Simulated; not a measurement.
The system is WC.

```
W C
1.0
     1.64035   -2.11804    0.00000
     1.64035    2.11804    0.00000
     0.00000    0.00000    4.30942
W C
1 1
Cartesian
  1.6403 0.0000 2.1547
  0.0000 0.0000 0.0000
```

The cell was built by a generator and needn't be a form met in nature.

```yaml
Program: an electronic-structure code
Task: relaxation of cell and atoms
Functional: HSE03
Potentials_or_basis: built-in PAW
Cutoff: "420 eV (not typed: the program's choice for these potentials)"
k_mesh: 5 × 5 × 3
Occupations: fermi-dirac, width 0.05 eV
Spin: no spin polarisation
```

At the start: volume 14.97 Å³/atom.

Task: How do energy, volume and symmetry change on relaxing?

Result: It ends after 16 steps and the volume is 11.19 Å³/atom (-25.3 %); space group Cmmm (No. 65, to 0.05 Å).

The path:
```tsv
step	energy change (eV)	largest force (eV/Å)	volume (Å³)
1	0.0000	0.0000	29.94
2	-0.8756	0.0000	27.67
3	-1.7277	0.0000	25.78
4	-2.4995	0.0000	24.20
5	-3.2051	0.0000	22.73
6	-3.6889	0.0000	21.66
7	-3.9829	0.0000	21.51
8	-4.2129	0.0000	21.43
9	-4.2391	0.0000	22.52
10	-4.2455	0.0000	22.27
11	-4.2456	0.0000	22.31
12	-4.2457	0.0000	22.32
13	-4.2499	0.0000	22.32
14	-4.2501	0.0000	22.37
15	-4.2501	0.0000	22.37
16	-4.2501	0.0000	22.37
```

Final structure:
```
W C
1.0
     1.51395   -2.49546    0.00000
     1.51395    2.49546    0.00000
     0.00000    0.00000    2.96078
W C
1 1
Cartesian
  1.5139 0.0000 1.4804
  0.0000 0.0000 0.0000
```

Caveat: the k mesh is coarse (spacing up to 0.49 Å⁻¹), so the values aren't converged, least of all with exact exchange; the volume moved by over 15 %; the plane-wave basis is chosen anew once the cell has moved, so the energies of steps on either side of that aren't comparable; the PAW data sets come from PBE, with cores solved anew for the run's functional, which leaves a small shift of forces and pressure.

The HSE03 cell relaxation behind this (2 atoms in its input) took 2.1 min on one NVIDIA H100 GPU, with 2 threads of AMD EPYC 7R13 (Zen 3). The host was shared with other jobs. The program was a development build.
